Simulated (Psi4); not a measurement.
**SeO (Selenium monoxide) at UB3LYP/def2-TZVP (sweep point 7)**

What is the vertical ionisation energy of SeO (Selenium monoxide) at UB3LYP/def2-TZVP (sweep point 7)? 

Program for the calculation: Psi4 1.11.

4 further runs of the same task are left out: 4 set aside as unsound or not needed.

### Step 1. Starting point

SeO has 2 atoms, charge 0, and is taken as a triplet. SMILES: `O=[Se]`. The shape comes from GFN2-xTB, which is rough for such elements, and wasn't checked as a minimum.

Bond lengths: O1–Se2 1.604 Å.

### Step 2. The energy at UB3LYP/def2-TZVP (sweep point 7)

Contents of job.in:

```
memory 1.6 GB

molecule {
  0 3
  O      0.00000000     0.00000000     0.00000000
  Se     0.00000000     0.00000000     3.03151755
  units au
  symmetry c1
}

set basis def2-TZVP
set reference uks
set puream true
set scf_type pk
set dft_radial_points 150
set dft_spherical_points 974
set maxiter 150

result, w = energy('b3lyp', return_wfn=True)
print_variables()
```

Command:

```
$ psi4 -i job.in -o job.out -n 1
```

job.out:

```text
[...]
  Running in c1 symmetry.
[...]
  Nuclear repulsion =   89.724039367675772
[...]
  Multiplicity = 3
[...]
  Nalpha       = 22
  Nbeta        = 20
[...]
    Number of basis functions: 79
[...]
   @UKS iter   1: -2476.17598470690109   -2.05918e+00   2.56038e-02 DIIS/ADIIS
[...]
   @UKS iter  10: -2476.78963432992987   -9.77070e-09   1.75313e-07 DIIS
[...]
   @S^2 Observed:                2.008554613E+00
[...]
    Orbital Energies [Eh]
    ---------------------
    Alpha Occupied:
       1A   -453.960788     2A    -58.143796     3A    -52.196149
       4A    -52.196149     5A    -52.195444     6A    -19.187827
       7A     -7.884948     8A     -5.826342     9A     -5.825278
      10A     -5.825278    11A     -2.181865    12A     -2.178754
      13A     -2.178754    14A     -2.177080    15A     -2.177080
      16A     -1.049861    17A     -0.676319    18A     -0.431166
      19A     -0.431166    20A     -0.429404    21A     -0.258826
      22A     -0.258826
    Alpha Virtual:
      23A     -0.017922    24A      0.190001    25A      0.190001
[...]
  @UKS Final Energy: -2476.78963432992987
   => Energetics <=
    Nuclear Repulsion Energy =             89.7240393676757719
    One-Electron Energy =               -3624.3750420612932430
    Two-Electron Energy =                1134.8892367427654335
    DFT Exchange-Correlation Energy =     -77.0278683790772902
    Empirical Dispersion Energy =           0.0000000000000000
    VV10 Nonlocal Energy =                  0.0000000000000000
    Total Energy =                      -2476.7896343299298678
[...]
 Multipole Moments:
 ------------------------------------------------------------------------------------
     Multipole            Electronic (a.u.)      Nuclear  (a.u.)        Total (a.u.)
 ------------------------------------------------------------------------------------
 L = 1.  Multiply by 2.5417464519 to convert [e a0] to [Debye]
 Dipole X            :         -0.0000000            0.0000000           -0.0000000
 Dipole Y            :         -0.0000000            0.0000000           -0.0000000
 Dipole Z            :          3.8358592           -3.0186736            0.8171856
 Magnitude           :                                                    0.8171856
[...]
```

Wall time 8.7 s (1 thread of Intel Xeon 6975P-C (Granite Rapids), shared host); peak memory 0.86 GiB.

### Step 3. The doublet cation

Contents of job.dat:

```
memory 1600 MB

molecule {
  1 2
  O      0.00000000     0.00000000     0.00000000
  Se     0.00000000     0.00000000     3.03151755
  units au
  symmetry c1
}

set {
  reference uks
  puream true
  scf_type pk
  dft_radial_points 150
  dft_spherical_points 974
  maxiter 150
}

e_tot = energy("b3lyp/def2-TZVP")
```

Command:

```
$ psi4 -n 1 job.dat job.out
```

job.out:

```text
[...]
  Running in c1 symmetry.
[...]
  Nuclear repulsion =   89.724039367675772
[...]
  Multiplicity = 2
[...]
  Nalpha       = 21
  Nbeta        = 20
[...]
    Number of basis functions: 79
[...]
   @UKS iter   1: -2475.92931176777302   -1.81250e+00   2.42577e-02 ADIIS/DIIS
[...]
   @UKS iter  11: -2476.41516336427458   -1.66086e-07   5.82805e-07 DIIS
[...]
   @S^2 Observed:                7.536875059E-01
[...]
    Orbital Energies [Eh]
    ---------------------
    Alpha Occupied:
       1A   -454.330007     2A    -58.510097     3A    -52.563988
       4A    -52.561709     5A    -52.561208     6A    -19.537875
       7A     -8.248427     8A     -6.194262     9A     -6.186583
      10A     -6.185002    11A     -2.546744    12A     -2.544199
      13A     -2.542106    14A     -2.537477    15A     -2.536229
      16A     -1.366998    17A     -0.990921    18A     -0.740576
      19A     -0.740483    20A     -0.718650    21A     -0.566433
    Alpha Virtual:
      22A     -0.491131    23A     -0.302371    24A     -0.056223
      25A     -0.054685    26A     -0.037627    27A     -0.036188
[...]
  @UKS Final Energy: -2476.41516336427458
   => Energetics <=
    Nuclear Repulsion Energy =             89.7240393676757719
    One-Electron Energy =               -3609.6463039496866259
    Two-Electron Energy =                1120.2372412486051871
    DFT Exchange-Correlation Energy =     -76.7301400308685544
    Empirical Dispersion Energy =           0.0000000000000000
    VV10 Nonlocal Energy =                  0.0000000000000000
    Total Energy =                      -2476.4151633642741217
[...]
 Multipole Moments:
 ------------------------------------------------------------------------------------
     Multipole            Electronic (a.u.)      Nuclear  (a.u.)        Total (a.u.)
 ------------------------------------------------------------------------------------
 L = 1.  Multiply by 2.5417464519 to convert [e a0] to [Debye]
 Dipole X            :         -0.0000000            0.0000000           -0.0000000
 Dipole Y            :          0.0000000            0.0000000            0.0000000
 Dipole Z            :          3.7675310           -3.0186736            0.7488575
 Magnitude           :                                                    0.7488575
[...]
```

Wall time 9.3 s (1 thread of Intel Xeon 6975P-C (Granite Rapids), shared host); peak memory 0.87 GiB.

### Step 4. Results

At UB3LYP/def2-TZVP (sweep point 7):

| quantity | value |
| --- | --- |
| triplet SeO: total energy | -2476.78963 Eh |
| triplet SeO: dipole moment | 2.08 D |
| triplet SeO: HOMO energy (highest over α and β) | -7.04 eV |
| triplet SeO: LUMO energy (lowest over α and β) | -3.67 eV |
| triplet SeO: ⟨S²⟩ | 2.009 |
| doublet cation: total energy | -2476.41516 Eh |
| doublet cation: HOMO energy (highest over α and β) | -15.41 eV |
| doublet cation: LUMO energy (lowest over α and β) | -13.36 eV |
| doublet cation: ⟨S²⟩ | 0.754 |
| vertical ionisation energy (to the doublet cation) | 10.190 eV |

In words: The vertical ionisation energy comes to 10.19 eV (235 kcal/mol).
